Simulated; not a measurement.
# CaZrN2: one candidate of a structure search

Aim: relax a trial structure of CaZrN2 and see where it ends.

Computed with an electronic-structure code (DFT PBE, scalar-relativistic, plane waves, PAW, unless a step's input says otherwise).

## (1) The system as given

Symmetry: Pm, No. 6, monoclinic system. Conventional cell: a = 3.277 Å, b = 4.215 Å, c = 5.437 Å, α = 90.00°, β = 97.93°, γ = 90.00°. Ca (site symmetry m) is surrounded by 2 N at 2.80 Å and 2 Zr at 3.05 Å. Zr (site symmetry m) has 2 N at 1.99 Å as nearest neighbours. N (site symmetry 1) is surrounded by 1 N at 1.54 Å and 1 Zr at 1.99 Å.

Structure file:

```
CELL_PARAMETERS angstrom
3.27691 0.00000 0.00000
0.00000 4.21541 0.00000
-0.75039 0.00000 5.38505
ATOMIC_POSITIONS crystal
Ca 0.52039 0.50000 0.36251
Zr 0.36153 0.00000 0.74385
N 0.94792 0.31757 0.82183
N 0.94792 0.68243 0.82183
```

A structure generator made this guess: random cell by space group and Wyckoff sites (Pm, No. 6). The dimensions are guesses.

## (2) Probe: one point on a coarse mesh

The input, input.yaml:

```yaml
crystal:
  lattice:
    - [3.27691112, 0.0, 0.0]
    - [0.0, 4.21540906, 0.0]
    - [-0.75038507, 0.0, 5.38505209]
  atoms:
    - { symbol: Ca, position: [0.52039374, 0.5, 0.36251244] }
    - { symbol: Zr, position: [0.36152994, 0.0, 0.74384624] }
    - { symbol: "N", position: [0.94792033, 0.31757201, 0.82182863] }
    - { symbol: "N", position: [0.94792033, 0.68242799, 0.82182863] }
basis:
  ecutwfc: 420
kpoints:
  mp_grid: { grid: [6, 4, 4] }
hamiltonian:
  xc: pbe
scf:
  occupations: { method: gaussian, width: 0.1 }
  lower_state_search: "off"
output:
  forces: true
  stress: true
  eigenvalues: true
```

On the command line:

```bash
> dft run input.yaml --threads 1 --pin off --max-ram 2560MiB --backend cpu --events-out ev --progress --plain --runs-dir out
```

The program printed, shortened:

```text
[...]
SCF converged after 8 iterations
Free energy (F): -6768.809874 eV
[...]
E sigma→0 (E₀):  -6768.807151 eV
Entropy (-TS):   -0.005447 eV (-1.362 meV/atom)
Fermi energy:    9.084872 eV
[...]
--- Forces (eV/Å), atoms counted from 1 ---
  atom   1  Ca     0.83317002     0.00000000    -1.28424472
  atom   2  Zr     0.57463724     0.00000000     1.98602921
  atom   3  N     -0.70391262     3.08954060    -0.35092739
  atom   4  N     -0.70391262    -3.08954060    -0.35092739
[...]
--- Stress (GPa, compression-positive) ---
        1.923658       0.000000      -5.052091
        0.000000       7.227996       0.000000
       -5.052088       0.000000      -2.866867
  P = ⅓ Tr σ = 2.0949 GPa (20.949 kbar)
--- Band table (eV; the first three rows and the last of 42) ---
  k-point 0: bands = ["-39.8135", "-32.9610", "-18.1514", "-17.9941", "-17.7673", "-14.0465", "-13.8532", "-13.8373", "-8.7062", "-1.7675", "1.5283", "3.8459", "5.1942", "6.1822", "6.3406", "7.1425", "9.3764", "9.7291", "11.7325", "12.1208"]
[...]
```

Run time: 3.9 s. Hardware: 1 thread of Intel Xeon Platinum 8488C (Sapphire Rapids), shared host; peak memory 0.44 GiB.

The probe gives pressure 2.1 GPa, largest force 3.19 eV/Å, gap on this mesh none (metal). A guess like this is first relaxed loosely on the coarse mesh.

## (3) A loose first relaxation

Changes to input.yaml since step 2:

```diff
@@ -23 +23,6 @@
   eigenvalues: true
+relax:
+  adjacent_minimum: "off"
+  f_tol: 0.04
+  max_steps: 70
+  cell: { stress_tol: 0.4 }
```

On the command line:

```bash
> dft run input.yaml --threads 1 --pin off --max-ram 2560MiB --backend cpu --events-out ev --progress --plain --runs-dir out
```

The program printed:

```text
Warning: RAYON_NUM_THREADS=1 ignored (pool sized by the plan → 1); use --threads N
Engine: dft, x86_64-unknown-linux-gnu
Pseudopotentials: kind: paw
Pseudopotential: Ca, paw, valence charge 10, recommended cutoff 420 eV (normal), Ca.paw
Pseudopotential: Zr, paw, valence charge 12, recommended cutoff 420 eV (normal), Zr.paw
Pseudopotential: N, paw, valence charge 5, recommended cutoff 420 eV (normal), N.paw
Functional definition: PBE
  parameter kappa = 0.804
  parameter beta = 0.06672455060314922
  exchange = pbe_x(kappa = kappa, mu = beta*pi^2/3)
  correlation = pbe_c(beta = beta)
Crystal: 4 atoms, lattice volume = 74.387 Å³
Basis set: ecut = 420 eV, 1429 PW (Γ), exchange–correlation on 48×60×80 points (8 copies of the dense FFT grid, shifted against one another)
Bands: 20, of which v1, the nominal top of the filled ones, is band 16 counted from 1 (15 counted from 0)
Symmetry: 2 space group operations
Space group: Pm (ITA 6), of the structure as read, at distance tolerance 4.2e-5 Å
k-points: 42 of 96 (time reversal used)
Non-local potential: Ca, projectors of the file, l = 0: 3, l = 1: 2, l = 2: 2
Non-local potential: Zr, projectors of the file, l = 0: 3, l = 1: 2, l = 2: 2, l = 3: 2
Non-local potential: N, projectors of the file, l = 0: 2, l = 1: 2, l = 2: 1
PAW form: soft (Blöchl's): semilocal exchange-correlation on the pseudo side does not see the compensation charge
PAW one-centre angular grid: Ca, 110 points (default); XC on 64 Gauss nodes
PAW one-centre angular grid: Zr, 590 points (default); XC on 64 Gauss nodes
PAW one-centre angular grid: N, 110 points (default); XC on 64 Gauss nodes
Initial density: superposition of atomic densities (neutral atoms: chi_scale 0, normalization atom), corrected by the library's trained network
Initial wavefunctions: pseudopotential atomic-orbital guess
Functional: x = pbe(κ = 0.804, μ = 0.2195149727645171), c = pbe(β = 0.06672455060314922)
SCF iter   1: F=—  HF=-6768.827642 eV  |F-HF|=—  |Δ(HF+E_count)|=         —  Δρ=1.14e-2  dr2=1.08e-1  ethr=1.77e-3  ⟨swp⟩=6.7  Hψ=4772  notcnv=0
preconditioner: auto → Kerker (q_TF=auto, 2.370 Å⁻¹)  [metal: Δε(μ)=0.031 eV  Ē_g=6.293 eV  σ=0.100 eV  W_gap=0.17  n_scr=14 (ndim 8)  ℏωp=16.1 eV  f_vac=0.000  D(μ)=1.05/eV (n_scr^D=4)]
SCF iter   2: F=—  HF=-6768.812919 eV  |F-HF|=—  |Δ(HF+E_count)|=   1.47e-2  Δρ=5.14e-3  dr2=2.55e-2  ethr=3.38e-4  ⟨swp⟩=1.6  Hψ=1212  notcnv=0
SCF iter   3: F=—  HF=-6768.810401 eV  |F-HF|=—  |Δ(HF+E_count)|=   2.52e-3  Δρ=2.48e-3  dr2=6.79e-3  ethr=7.96e-5  ⟨swp⟩=2.0  Hψ=1015  notcnv=0
SCF iter   4: F=—  HF=-6768.809791 eV  |F-HF|=—  |Δ(HF+E_count)|=   6.10e-4  Δρ=7.53e-4  dr2=6.02e-4  ethr=2.12e-5  ⟨swp⟩=2.0  Hψ=1083  notcnv=0
SCF iter   5: F=—  HF=-6768.809867 eV  |F-HF|=—  |Δ(HF+E_count)|=   7.59e-5  Δρ=2.08e-4  dr2=5.11e-5  ethr=1.88e-6  ⟨swp⟩=2.2  Hψ=1070  notcnv=0
SCF iter   6: F=—  HF=-6768.809874 eV  |F-HF|=—  |Δ(HF+E_count)|=   6.45e-6  Δρ=6.53e-5  dr2=7.91e-6  ethr=1.60e-7  ⟨swp⟩=2.2  Hψ=1086  notcnv=0
SCF iter   7: F=—  HF=-6768.809874 eV  |F-HF|=—  |Δ(HF+E_count)|=   4.83e-7  Δρ=2.03e-5  dr2=6.95e-7  ethr=2.47e-8  ⟨swp⟩=2.1  Hψ=1065  notcnv=0
SCF iter   8: F=-6768.809874 eV  HF=-6768.809874 eV  |F-HF|=1.37e-9  |Δ(HF+E_count)|=   9.08e-8  Δρ=6.33e-6  dr2=5.60e-8  ethr=3.13e-10  ⟨swp⟩=5.2  Hψ=3757  notcnv=0
SCF 1 converged in 8 iterations: F = -6768.809874 eV  dr2 = 5.60e-8
relax step   1: F+E_penalty+E_count = -6768.80987434 eV  Δ(F+E_penalty+E_count) = +0.000e0 eV  max|allowed force component| = 3.090e0 eV/Å  Δτ_max = 0.0000 Å  P = +2.095 GPa  Ω = 74.387 Å³  (8 SCF iters, dr2 threshold 1.00e-7 eV, accepted)
Crystal: 4 atoms, lattice volume = 75.556 Å³
Basis set: ecut = 420 eV, 1481 PW (Γ), exchange–correlation on 48×60×80 points (8 copies of the dense FFT grid, shifted against one another)
Initial density: handed on by an earlier stage of this run
Initial wavefunctions: those handed on with the density
iter 1 solved again at ethr=2.44e-3 eV; its pass at ethr=3.10e-3 eV (dr2=7.82e-1 eV) is discarded
SCF iter   1: F=—  HF=-6769.840054 eV  |F-HF|=—  |Δ(HF+E_count)|=         —  Δρ=2.35e-2  dr2=7.66e-1  ethr=2.44e-3  ⟨swp⟩=1.0  Hψ=6063  notcnv=0
preconditioner: auto → Kerker (q_TF=auto, 2.364 Å⁻¹)  [metal: Δε(μ)=0.017 eV  Ē_g=6.367 eV  σ=0.100 eV  W_gap=0.09  n_scr=12 (ndim 8)  ℏωp=16.0 eV  f_vac=0.000  D(μ)=1.80/eV (n_scr^D=10)]
SCF iter   2: F=—  HF=-6769.728038 eV  |F-HF|=—  |Δ(HF+E_count)|=   1.12e-1  Δρ=1.21e-2  dr2=2.62e-1  ethr=2.39e-3  ⟨swp⟩=2.1  Hψ=1050  notcnv=0
SCF iter   3: F=—  HF=-6769.676838 eV  |F-HF|=—  |Δ(HF+E_count)|=   5.12e-2  Δρ=6.73e-3  dr2=6.96e-2  ethr=8.19e-4  ⟨swp⟩=2.3  Hψ=1418  notcnv=0
SCF iter   4: F=—  HF=-6769.662947 eV  |F-HF|=—  |Δ(HF+E_count)|=   1.39e-2  Δρ=1.75e-3  dr2=4.11e-3  ethr=2.17e-4  ⟨swp⟩=2.0  Hψ=1139  notcnv=0
SCF iter   5: F=—  HF=-6769.662272 eV  |F-HF|=—  |Δ(HF+E_count)|=   6.76e-4  Δρ=5.63e-4  dr2=3.41e-4  ethr=1.28e-5  ⟨swp⟩=2.2  Hψ=1129  notcnv=0
SCF iter   6: F=—  HF=-6769.662335 eV  |F-HF|=—  |Δ(HF+E_count)|=   6.28e-5  Δρ=1.58e-4  dr2=2.75e-5  ethr=1.06e-6  ⟨swp⟩=2.2  Hψ=1139  notcnv=0
SCF iter   7: F=—  HF=-6769.662344 eV  |F-HF|=—  |Δ(HF+E_count)|=   9.05e-6  Δρ=4.22e-5  dr2=2.24e-6  ethr=8.59e-8  ⟨swp⟩=2.0  Hψ=1268  notcnv=0
SCF iter   8: F=-6769.662344 eV  HF=-6769.662344 eV  |F-HF|=1.92e-8  |Δ(HF+E_count)|=   4.45e-7  Δρ=1.21e-5  dr2=2.06e-7  ethr=1.25e-9  ⟨swp⟩=6.3  Hψ=4275  notcnv=0
SCF 2 converged in 8 iterations: F = -6769.662344 eV  dr2 = 2.06e-7
relax step   2: F+E_penalty+E_count = -6769.66234409 eV  Δ(F+E_penalty+E_count) = -8.525e-1 eV  max|allowed force component| = 1.900e0 eV/Å  Δτ_max = 0.1904 Å  P = -2.575 GPa  Ω = 75.556 Å³  energy of the carried Pulay correction = -1.917e-3 eV  (8 SCF iters, dr2 threshold 4.00e-7 eV, accepted)
Crystal: 4 atoms, lattice volume = 71.874 Å³
Basis set: ecut = 420 eV, 1411 PW (Γ), exchange–correlation on 48×60×80 points (8 copies of the dense FFT grid, shifted against one another)
iter 1 solved again at ethr=7.57e-4 eV; its pass at ethr=3.10e-3 eV (dr2=2.42e-1 eV) is discarded
SCF iter   1: F=—  HF=-6770.114278 eV  |F-HF|=—  |Δ(HF+E_count)|=         —  Δρ=1.76e-2  dr2=2.39e-1  ethr=7.57e-4  ⟨swp⟩=1.0  Hψ=5719  notcnv=0
preconditioner: auto → Kerker (q_TF=auto, 2.384 Å⁻¹)  [metal: Δε(μ)=0.022 eV  Ē_g=6.528 eV  σ=0.100 eV  W_gap=0.12  n_scr=12 (ndim 8)  ℏωp=16.4 eV  f_vac=0.000  D(μ)=1.83/eV (n_scr^D=12)]
SCF iter   2: F=—  HF=-6770.078600 eV  |F-HF|=—  |Δ(HF+E_count)|=   3.57e-2  Δρ=9.02e-3  dr2=8.96e-2  ethr=7.47e-4  ⟨swp⟩=2.7  Hψ=1291  notcnv=0
SCF iter   3: F=—  HF=-6770.063852 eV  |F-HF|=—  |Δ(HF+E_count)|=   1.47e-2  Δρ=5.15e-3  dr2=2.59e-2  ethr=2.80e-4  ⟨swp⟩=2.5  Hψ=1345  notcnv=0
SCF iter   4: F=—  HF=-6770.058866 eV  |F-HF|=—  |Δ(HF+E_count)|=   4.99e-3  Δρ=1.15e-3  dr2=1.36e-3  ethr=8.10e-5  ⟨swp⟩=2.0  Hψ=1125  notcnv=0
SCF iter   5: F=—  HF=-6770.058737 eV  |F-HF|=—  |Δ(HF+E_count)|=   1.29e-4  Δρ=2.79e-4  dr2=7.57e-5  ethr=4.25e-6  ⟨swp⟩=2.2  Hψ=1197  notcnv=0
SCF iter   6: F=—  HF=-6770.058724 eV  |F-HF|=—  |Δ(HF+E_count)|=   1.34e-5  Δρ=8.00e-5  dr2=7.75e-6  ethr=2.37e-7  ⟨swp⟩=2.2  Hψ=1105  notcnv=0
SCF iter   7: F=—  HF=-6770.058726 eV  |F-HF|=—  |Δ(HF+E_count)|=   2.14e-6  Δρ=2.27e-5  dr2=5.47e-7  ethr=2.42e-8  ⟨swp⟩=2.0  Hψ=1286  notcnv=0
SCF iter   8: F=-6770.058726 eV  HF=-6770.058726 eV  |F-HF|=2.56e-9  |Δ(HF+E_count)|=   1.46e-7  Δρ=5.96e-6  dr2=3.48e-8  ethr=1.25e-9  ⟨swp⟩=5.5  Hψ=3666  notcnv=0
SCF 3 converged in 8 iterations: F = -6770.058726 eV  dr2 = 3.48e-8
relax step   3: F+E_penalty+E_count = -6770.05872620 eV  Δ(F+E_penalty+E_count) = -3.964e-1 eV  max|allowed force component| = 5.343e-1 eV/Å  Δτ_max = 0.1496 Å  P = -0.749 GPa  Ω = 71.874 Å³  energy of the carried Pulay correction = +4.220e-3 eV  (8 SCF iters, dr2 threshold 4.00e-7 eV, accepted)
[... from here on, the SCF cycles and remarks between the steps are left out ...]
relax step   4: F+E_penalty+E_count = -6770.33257642 eV  Δ(F+E_penalty+E_count) = -2.739e-1 eV  max|allowed force component| = 4.445e-1 eV/Å  Δτ_max = 0.1470 Å  P = -0.908 GPa  Ω = 68.894 Å³  energy of the carried Pulay correction = +9.418e-3 eV  (7 SCF iters, dr2 threshold 4.00e-7 eV, accepted)
relax step   5: F+E_penalty+E_count = -6770.57292928 eV  Δ(F+E_penalty+E_count) = -2.404e-1 eV  max|allowed force component| = 2.606e-1 eV/Å  Δτ_max = 0.1629 Å  P = -0.113 GPa  Ω = 65.741 Å³  energy of the carried Pulay correction = +1.516e-2 eV  (7 SCF iters, dr2 threshold 4.00e-7 eV, accepted)
relax step   6: F+E_penalty+E_count = -6770.59913042 eV  Δ(F+E_penalty+E_count) = -2.620e-2 eV  max|allowed force component| = 5.503e-1 eV/Å  Δτ_max = 0.1439 Å  P = +1.980 GPa  Ω = 63.339 Å³  energy of the carried Pulay correction = +1.971e-2 eV  (7 SCF iters, dr2 threshold 4.00e-7 eV, accepted)
relax step   7: F+E_penalty+E_count = -6770.67675490 eV  Δ(F+E_penalty+E_count) = -7.762e-2 eV  max|allowed force component| = 2.580e-1 eV/Å  Δτ_max = 0.0851 Å  P = -2.160 GPa  Ω = 67.068 Å³  energy of the carried Pulay correction = +1.271e-2 eV  (7 SCF iters, dr2 threshold 4.00e-7 eV, accepted)
relax step   8: F+E_penalty+E_count = -6770.74918626 eV  Δ(F+E_penalty+E_count) = -7.243e-2 eV  max|allowed force component| = 3.005e-1 eV/Å  Δτ_max = 0.0867 Å  P = -1.593 GPa  Ω = 69.066 Å³  energy of the carried Pulay correction = +9.113e-3 eV  (7 SCF iters, dr2 threshold 4.00e-7 eV, accepted)
relax step   9: F+E_penalty+E_count = -6770.77985427 eV  Δ(F+E_penalty+E_count) = -3.067e-2 eV  max|allowed force component| = 7.971e-1 eV/Å  Δτ_max = 0.1565 Å  P = -0.782 GPa  Ω = 70.347 Å³  energy of the carried Pulay correction = +6.858e-3 eV  (7 SCF iters, dr2 threshold 4.00e-7 eV, accepted)
relax step  10: F+E_penalty+E_count = -6770.77265125 eV  Δ(F+E_penalty+E_count) = +7.203e-3 eV  max|allowed force component| = 5.441e-1 eV/Å  Δτ_max = 0.1667 Å  P = +2.822 GPa  Ω = 66.461 Å³  energy of the carried Pulay correction = +1.383e-2 eV  (8 SCF iters, dr2 threshold 4.00e-7 eV, rejected (line search))
relax step  11: F+E_penalty+E_count = -6770.84766277 eV  Δ(F+E_penalty+E_count) = -6.781e-2 eV  max|allowed force component| = 3.681e-1 eV/Å  Δτ_max = 0.0816 Å  P = -1.114 GPa  Ω = 68.790 Å³  energy of the carried Pulay correction = +9.605e-3 eV  (9 SCF iters, accepted)
relax step  12: F+E_penalty+E_count = -6770.84481375 eV  Δ(F+E_penalty+E_count) = +2.849e-3 eV  max|allowed force component| = 7.173e-1 eV/Å  Δτ_max = 0.0351 Å  P = +0.433 GPa  Ω = 68.275 Å³  energy of the carried Pulay correction = +1.053e-2 eV  (7 SCF iters, dr2 threshold 4.00e-7 eV, rejected (line search))
relax step  13: F+E_penalty+E_count = -6770.85946460 eV  Δ(F+E_penalty+E_count) = -1.180e-2 eV  max|allowed force component| = 2.354e-2 eV/Å  Δτ_max = 0.0307 Å  P = -0.069 GPa  Ω = 68.438 Å³  energy of the carried Pulay correction = +1.023e-2 eV  (9 SCF iters, accepted)
Basis set: ecut = 420 eV, 1339 PW (Γ), exchange–correlation on 48×60×64 points (8 copies of the dense FFT grid, shifted against one another)
Initial wavefunctions: pseudopotential atomic-orbital guess (no wavefunctions were taken with the density)
iter 1 solved again at ethr=3.92e-7 eV; its pass at ethr=3.10e-3 eV (dr2=1.25e-4 eV) is discarded
SCF iter   1: F=—  HF=-6770.863882 eV  |F-HF|=—  |Δ(HF+E_count)|=         —  Δρ=4.13e-4  dr2=1.08e-5  ethr=3.92e-7  ⟨swp⟩=2.7  Hψ=6636  notcnv=0
preconditioner: auto → Kerker (q_TF=auto, 2.404 Å⁻¹)  [metal: Δε(μ)=0.010 eV  Ē_g=6.735 eV  σ=0.100 eV  W_gap=0.06  n_scr=18 (ndim 8)  ℏωp=16.8 eV  f_vac=0.000  D(μ)=1.37/eV (n_scr^D=6)]
SCF iter   2: F=—  HF=-6770.863813 eV  |F-HF|=—  |Δ(HF+E_count)|=   6.91e-5  Δρ=2.17e-4  dr2=2.89e-6  ethr=3.37e-8  ⟨swp⟩=2.0  Hψ=1199  notcnv=0
SCF iter   3: F=—  HF=-6770.863837 eV  |F-HF|=—  |Δ(HF+E_count)|=   2.38e-5  Δρ=2.79e-5  dr2=3.75e-7  ethr=9.04e-9  ⟨swp⟩=2.0  Hψ=1212  notcnv=0
SCF iter   4: F=—  HF=-6770.863837 eV  |F-HF|=—  |Δ(HF+E_count)|=   7.94e-8  Δρ=4.39e-6  dr2=1.12e-8  ethr=1.17e-9  ⟨swp⟩=2.0  Hψ=1120  notcnv=0
SCF iter   5: F=-6770.863837 eV  HF=-6770.863837 eV  |F-HF|=6.47e-10  |Δ(HF+E_count)|=   4.66e-9  Δρ=9.63e-7  dr2=1.54e-9  ethr=8.00e-12  ⟨swp⟩=4.1  Hψ=3108  notcnv=0
SCF 14 converged in 5 iterations: F = -6770.863837 eV  dr2 = 1.54e-9
relax step  14: F+E_penalty+E_count = -6770.86383698 eV  Δ(F+E_penalty+E_count) = -4.372e-3 eV  max|allowed force component| = 2.634e-2 eV/Å  Δτ_max = 0.0000 Å  P = -0.035 GPa  Ω = 68.438 Å³  stress off target by 3.76e-1 GPa  SCF on the basis re-selected at this cell (its energy is not comparable with the rows above)  (5 SCF iters)
basis re-selected at this cell: Δ(F+E_penalty+E_count) = -4.372e-3 eV, ΔP = +0.034 GPa vs the last step (what re-selecting the basis moved, of the pressure what is left beyond the Pulay correction that the steps carried, after the strain that the cell walked since its last selection, with what the two solves' SCF thresholds leave and, on support functions, any second-order correction that the steps lacked; it is no measure of the basis error at this ecutwfc). The dense FFT grid was sized anew with the basis: this SCF ran on 24×30×32 points, the steps before it on 24×30×40, so part of this shift can come from that change (see relax.cell in the input reference). This SCF's stress stands 3.76e-1 GPa from its target on what of the cell is left free (relax.cell.stress_tol is 4.00e-1 GPa) and its largest allowed force component is 2.63e-2 eV/Å (relax.f_tol is 4.00e-2 eV/Å): within both
SCF converged after 5 iterations
Free energy (F): -6770.863837 eV
Harris-Foulkes:  -6770.863837 eV  (|F-HF|=6.47e-10)
Internal energy: -6770.856977 eV  (E = F + TS)
E sigma→0 (E₀):  -6770.860407 eV
Entropy (-TS):   -0.006860 eV (-1.715 meV/atom)
Fermi energy:    10.032725 eV
--- Per-component energies (eV) ---
  E_band       = -263.187413
  E_kinetic    = 873.864698
  E_local      = -2037.136937  (includes V_loc(G=0)·N_el)
  E_nonlocal   = 233.909598
  E_hartree    = 681.674673
  E_xc         = -419.281480
  E_vxc        = -515.132848  (∫ρ·V_xc dr)
  E_paw        = -4066.090401  (= ΣΔE_a)
  E_vpaw       = -182.042099  (= ΣTr[D̂ρ^β])
  E_aug_tail   = 0.000204  (compensation charges beyond the density's cutoff)
  E_ewald      = -2037.797332
  E_smearing   = -0.006860  (= −TS)
  E_closure    = 0.000000  (closes the sum)
  Σ components = -6770.863837   (vs F -6770.863837, Δ=0.00e0)
--- Forces (eV/Å), atoms counted from 1 ---
  atom   1  Ca     0.00872040     0.00000000     0.00990138
  atom   2  Zr    -0.02634373    -0.00000000    -0.01430109
  atom   3  N      0.00881063     0.01914427     0.00220108
  atom   4  N      0.00881063    -0.01914427     0.00220108
  max |Σ_I F_I| component: 2.44e-6 eV/Å
--- Stress (GPa, compression-positive) ---
        0.228307       0.000000       0.229902
        0.000000      -0.350758      -0.000000
        0.229902      -0.000000       0.018320
  P = ⅓ Tr σ = -0.0347 GPa (-0.347 kbar)
--- Band table (eV; the first three rows and the last of 42) ---
  k-point 0: bands = ["-39.3350", "-30.7086", "-17.4645", "-17.3888", "-17.3513", "-11.8156", "-11.7295", "-11.7148", "-9.3807", "-0.8901", "2.1306", "4.7165", "5.2208", "7.2748", "7.4082", "7.4521", "10.0231", "12.0444", "12.4379", "13.6831"]
  k-point 1: bands = ["-39.3349", "-30.7077", "-17.4633", "-17.3887", "-17.3546", "-12.0573", "-11.7274", "-11.7145", "-8.9939", "-0.9454", "2.1686", "4.0818", "5.1835", "7.4452", "7.6722", "7.9335", "10.2086", "11.8382", "12.1366", "12.8743"]
  k-point 2: bands = ["-39.3347", "-30.7067", "-17.4621", "-17.3885", "-17.3580", "-12.2519", "-11.7263", "-11.7141", "-8.6448", "-0.9992", "2.2093", "3.5394", "5.1445", "7.4665", "7.9179", "8.8538", "10.3431", "11.2457", "11.6170", "12.0623"]
  k-point 41: bands = ["-39.3017", "-30.6721", "-17.8433", "-17.4026", "-17.3169", "-12.1716", "-12.0619", "-11.6975", "-8.5087", "-1.1171", "3.0952", "4.0555", "4.1005", "7.0227", "7.4780", "9.9629", "10.4818", "11.9445", "13.2901", "13.3124"]
--- Relaxed structure (13 steps of the walk, 11 accepted, 1 SCFs on fresh bases) ---
  F+E_penalty+E_count = -6770.86383698 eV   max|allowed force component| = 2.634e-2 eV/Å   (the final SCF, on the basis selected at the relaxed cell)
  cell:  # Å, volume = 68.4377 Å³
    - [3.3474038223554885, 0.0, 0.24181311551380877]
    - [0.0, 4.396326326291226, 0.0]
    - [-0.36914813498800153, 0.0, 4.623812079149357]
  atoms:
    - { symbol: Ca, position: [0.8015481367915732, 0.49999999999999994, 0.3121865043276283] }
    - { symbol: Zr, position: [0.2769647541252489, 0.0, 0.812772509543416] }
    - { symbol: N, position: [0.8496257245415889, 0.3393709159971155, 0.8125284630644782] }
    - { symbol: N, position: [0.8496257245415889, 0.6606290840028843, 0.8125284630644782] }
```

It took 65 s on 1 thread of Intel Xeon Platinum 8488C (Sapphire Rapids), shared host; peak memory 0.47 GiB.

Relaxation path:

| step | E - E(step 1) (eV/cell) | largest force component (eV/Å) | pressure (GPa) | volume (Å³) |
| --- | --- | --- | --- | --- |
| 1 | 0.0000 | 3.0895 | 2.09 | 74.39 |
| 2 | -0.8525 | 1.8999 | -2.57 | 75.56 |
| 3 | -1.2489 | 0.5343 | -0.75 | 71.87 |
| 4 | -1.5227 | 0.4445 | -0.91 | 68.89 |
| 5 | -1.7631 | 0.2606 | -0.11 | 65.74 |
| 6 | -1.7893 | 0.5503 | 1.98 | 63.34 |
| 7 | -1.8669 | 0.2580 | -2.16 | 67.07 |
| 8 | -1.9393 | 0.3005 | -1.59 | 69.07 |
| 9 | -1.9700 | 0.7971 | -0.78 | 70.35 |
| 10 | -1.9628 | 0.5441 | 2.82 | 66.46 |
| 11 | -2.0378 | 0.3681 | -1.11 | 68.79 |
| 12 | -2.0349 | 0.7173 | 0.43 | 68.28 |
| 13 | -2.0496 | 0.0235 | -0.07 | 68.44 |
| 14 | -2.0540 | 0.0263 | -0.03 | 68.44 |

Step 1 is the start. Step 14 repeats the geometry before it on a plane-wave basis chosen anew for that cell, so its energy need not be comparable with the rows above. Steps 10, 12 were tried and not accepted.

|  | before | after | change |
| --- | --- | --- | --- |
| a (Å) | 3.277 | 3.356 | +2.4 % |
| b (Å) | 4.215 | 4.396 | +4.3 % |
| c (Å) | 5.437 | 4.639 | -14.7 % |
| β (°) | 97.93 | 90.43 | -7.7 % |
| volume (Å³/atom) | 18.60 | 17.11 | -8.0 % |
| shortest distance (Å) | 1.538 | 1.412 | -8.2 % |
| space group (0.01 Å) | Pm | Pm | same |

The run keeps the 2 symmetry operations of the start, so it could not have lowered the symmetry.

(Continued in part 2 of 4.)
